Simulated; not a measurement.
# F2H5NSi2: vertical spin-state energies in Python

Wanted for F2H5NSi2: vertical spin-state energies.

Program: the Python package of the program. Level of theory: Hartree-Fock/def2-SVPD. These are calculated values, not measurements.

## (1) Starting point

Bond lengths: N1–Si2 1.675 Å, Si2–F3 1.632 Å, Si2–Si4 2.418 Å, Si4–F5 1.591 Å, N1–H6 1.043 Å, N1–H7 1.068 Å, Si2–H8 1.460 Å, Si4–H9 1.425 Å, Si4–H10 1.473 Å. Angles (14 of 15 angles, heavy atoms first): N1–Si2–F3 105.2°, N1–Si2–Si4 115.4°, F3–Si2–Si4 112.2°, Si2–Si4–F5 107.9°, N1–Si2–H8 105.5°, F3–Si2–H8 109.0°, Si4–Si2–H8 109.2°, Si2–N1–H6 108.3°, Si2–N1–H7 107.1°, Si2–Si4–H9 108.7°, Si2–Si4–H10 108.2°, F5–Si4–H9 109.9°, F5–Si4–H10 111.0°, H6–N1–H7 99.9°.

The script holds or builds the structure itself.

## (2) The code

Input file f2h5nsi2_spin.py:

```python
import dft

geometry_ang = [
    ('N', (-1.3501, 0.2401, 1.2117)),
    ('Si', (-0.5923, -0.5196, -0.0742)),
    ('F', (-1.5617, -0.2538, -1.3597)),
    ('Si', (1.6867, 0.1713, -0.4914)),
    ('F', (1.6818, 1.7394, -0.7587)),
    ('H', (-2.344, -0.0741, 1.2387)),
    ('H', (-1.4874, 1.2629, 0.9356)),
    ('H', (-0.6118, -1.9432, 0.2482)),
    ('H', (2.1695, -0.5149, -1.6434)),
    ('H', (2.4924, -0.1593, 0.6963)),
]
mol = dft.Crystal.molecule()
for symbol, xyz in geometry_ang:
    mol = mol.atom(symbol, xyz)

calc = mol.calculation().basis(gaussian='def2-SVPD').functional('HF')
found = {}
for unpaired in [0, 2]:
    report = calc.spin('collinear', total=unpaired).run(threads=1, backend='cpu').report
    s = unpaired / 2
    found[unpaired] = report['free_energy_ev']
    print(f'2S+1 = {unpaired + 1}: E = {found[unpaired]:.5f} eV, <S^2> = {abs(report["mean_field"]["state"]["spin_squared"]):.3f} (pure state {s * (s + 1):.2f})')
lowest = min(found, key=found.get)
for unpaired, e in found.items():
    print(f'multiplicity {unpaired + 1}: {(e - found[lowest]):.3f} eV above the lowest')
```

## (3) The calls as engine input

The engine receives this input (first run):

```yaml
crystal:
  periodic: [false, false, false]
  atoms:
    - { symbol: "N", position_ang: [-1.3501, 0.2401, 1.2117] }
    - { symbol: Si, position_ang: [-0.5923, -0.5196, -0.0742] }
    - { symbol: F, position_ang: [-1.5617, -0.2538, -1.3597] }
    - { symbol: Si, position_ang: [1.6867, 0.1713, -0.4914] }
    - { symbol: F, position_ang: [1.6818, 1.7394, -0.7587] }
    - { symbol: H, position_ang: [-2.344, -0.0741, 1.2387] }
    - { symbol: H, position_ang: [-1.4874, 1.2629, 0.9356] }
    - { symbol: H, position_ang: [-0.6118, -1.9432, 0.2482] }
    - { symbol: H, position_ang: [2.1695, -0.5149, -1.6434] }
    - { symbol: H, position_ang: [2.4924, -0.1593, 0.6963] }
basis:
  gaussian:
    orbitals: def2-SVPD
hamiltonian:
  xc: hf
magnetization:
  spin_polarized: true
  initial_magnetization: 0.0
```

## (4) Launch

Launch:

```sh
python f2h5nsi2_spin.py
```

Standard output:

```text
2S+1 = 1: E = -22690.68775 eV, <S^2> = 0.000 (pure state 0.00)
2S+1 = 3: E = -22684.99280 eV, <S^2> = 2.008 (pure state 2.00)
multiplicity 1: 0.000 eV above the lowest
multiplicity 3: 5.695 eV above the lowest
```

It took 36 s on 1 thread of Arm Neoverse V2, shared host; peak memory 0.72 GiB.

## (5) Inputs of later runs

The engine's inputs for the other runs:

Run 2, against run 1:

```diff
@@ -21 +21 @@
-  initial_magnetization: 0.0
+  initial_magnetization: 2.0
```

Lines on the test bed's own set-up are left out of the output.

## (6) The runs side by side

From the records of these 2 runs:

| run | 2S+1 | energy from run 1 (eV) | <S²> | SCF cycles | CPU time (s) |
| --- | --- | --- | --- | --- | --- |
| 1 | 1 | 0.0000 | 0.00 | 13 | 5.2 |
| 2 | 3 | 5.6950 | 2.01 | 126 | 30 |

## (7) Outcome

| quantity | value |
| --- | --- |
| runs compared | 2 |
| lowest | run 1 (2S+1 = 1) |
| next above it by | 5.695 eV |

In words: In order: multiplicity 1 (+0.00 eV) and multiplicity 3 (+5.69 eV), all at the one geometry. Notes:
- The geometry is a force-field or estimated start, not a minimum of this method, and the basis set is short of its limit. All parts are taken at fixed geometry, without zero-point energy.
